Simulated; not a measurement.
# H4NF: a trial structure relaxed

Aim: relax H4NF from this start, HoCdCu4 type (F-43m, No. 216), and see where it ends.

Method: DFT r2SCAN, scalar-relativistic, plane waves, PAW.

1 further run of the same task is left out (set aside as unsound or not needed).

### Step 1. The structure to begin with

It takes space group F-43m (No. 216, cubic). Conventional cell: a = 6.147 Å, b = 6.147 Å, c = 6.147 Å, α = 90.00°, β = 90.00°, γ = 90.00°. H (site symmetry 3m) has 6 H at 2.16 to 2.19 Å in its first shell of neighbours. Around N (site symmetry -43m) lie 12 H at 2.55 Å and 4 F at 2.66 Å. Around F (site symmetry -43m) lie 12 H at 2.55 Å and 4 N at 2.66 Å.

As a file:

```cif
data_structure
_symmetry_space_group_name_H-M 'P 1'
_symmetry_Int_Tables_number 1
_cell_length_a 4.3466
_cell_length_b 4.3466
_cell_length_c 4.3466
_cell_angle_alpha 60.000
_cell_angle_beta 60.000
_cell_angle_gamma 60.000
_cell_volume 58.07
loop_
_atom_site_label
_atom_site_type_symbol
_atom_site_fract_x
_atom_site_fract_y
_atom_site_fract_z
_atom_site_occupancy
H1 H 0.62577 0.12269 0.62577 1
H2 H 0.62577 0.62577 0.12269 1
H3 H 0.62577 0.62577 0.62577 1
H4 H 0.12269 0.62577 0.62577 1
N1 N 0.25000 0.25000 0.25000 1
F1 F 0.00000 0.00000 0.00000 1
```

### Step 2. A first look at the start

Contents of input.yaml:

```yaml
crystal:
  lattice:
    - [0.0, 3.073510683, 3.073510683]
    - [3.073510683, 0.0, 3.073510683]
    - [3.073510683, 3.073510683, 0.0]
  atoms:
    - { symbol: H, position: [0.62577, 0.12269, 0.62577] }
    - { symbol: H, position: [0.62577, 0.62577, 0.12269] }
    - { symbol: H, position: [0.62577, 0.62577, 0.62577] }
    - { symbol: H, position: [0.12269, 0.62577, 0.62577] }
    - { symbol: "N", position: [0.25, 0.25, 0.25] }
    - { symbol: F, position: [0.0, 0.0, 0.0] }
basis:
  ecutwfc: 500
kpoints:
  mp_grid: { grid: [6, 6, 6] }
hamiltonian:
  xc: r2scan
scf:
  occupations: { method: gaussian, width: 0.1 }
  lower_state_search: "off"
output:
  forces: true
  stress: true
  eigenvalues: true
```

The run is started by

```console
$ dft run input.yaml --threads 1 --pin off --max-ram 2560MiB --backend cpu --events-out ev --progress --plain --runs-dir out
```

Standard output (excerpt; [...] marks lines left out):

```text
[...]
SCF converged after 10 iterations
Free energy (F): -1241.382971 eV
[...]
E sigma→0 (E₀):  -1241.366562 eV
Entropy (-TS):   -0.032819 eV (-5.470 meV/atom)
Fermi energy:    -1.761983 eV
[...]
--- Forces (eV/Å), atoms counted from 1 ---
  atom   1  H      0.03164327    -0.03164327     0.03164327
  atom   2  H      0.03164327     0.03164327    -0.03164327
  atom   3  H     -0.03164327    -0.03164327    -0.03164327
  atom   4  H     -0.03164327     0.03164327     0.03164327
  atom   5  N     -0.00000000    -0.00000000    -0.00000000
  atom   6  F      0.00000000    -0.00000000     0.00000000
[...]
--- Stress (GPa, compression-positive) ---
      -20.698713       0.000000      -0.000000
       -0.000000     -20.698713       0.000000
       -0.000000       0.000000     -20.698713
  P = ⅓ Tr σ = -20.6987 GPa (-206.987 kbar)
--- Band table (eV; the first three rows and the last of 16) ---
  k-point 0: bands = ["-23.2172", "-14.6805", "-6.0136", "-3.6517", "-3.6517", "-3.6517", "-2.0201", "-2.0201", "-2.0201", "0.4926", "0.4926", "0.4926", "8.2758", "11.4487"]
[...]
```

It took 5.4 s on 1 thread of Arm Neoverse V1, shared host; peak memory 0.42 GiB.

From the probe: pressure -20.7 GPa, largest force 0.05 eV/Å, gap on this mesh none (metal). With stress or forces this large, a rough relaxation on a coarse mesh goes ahead of the careful one.

(Continued in part 2 of 4.)
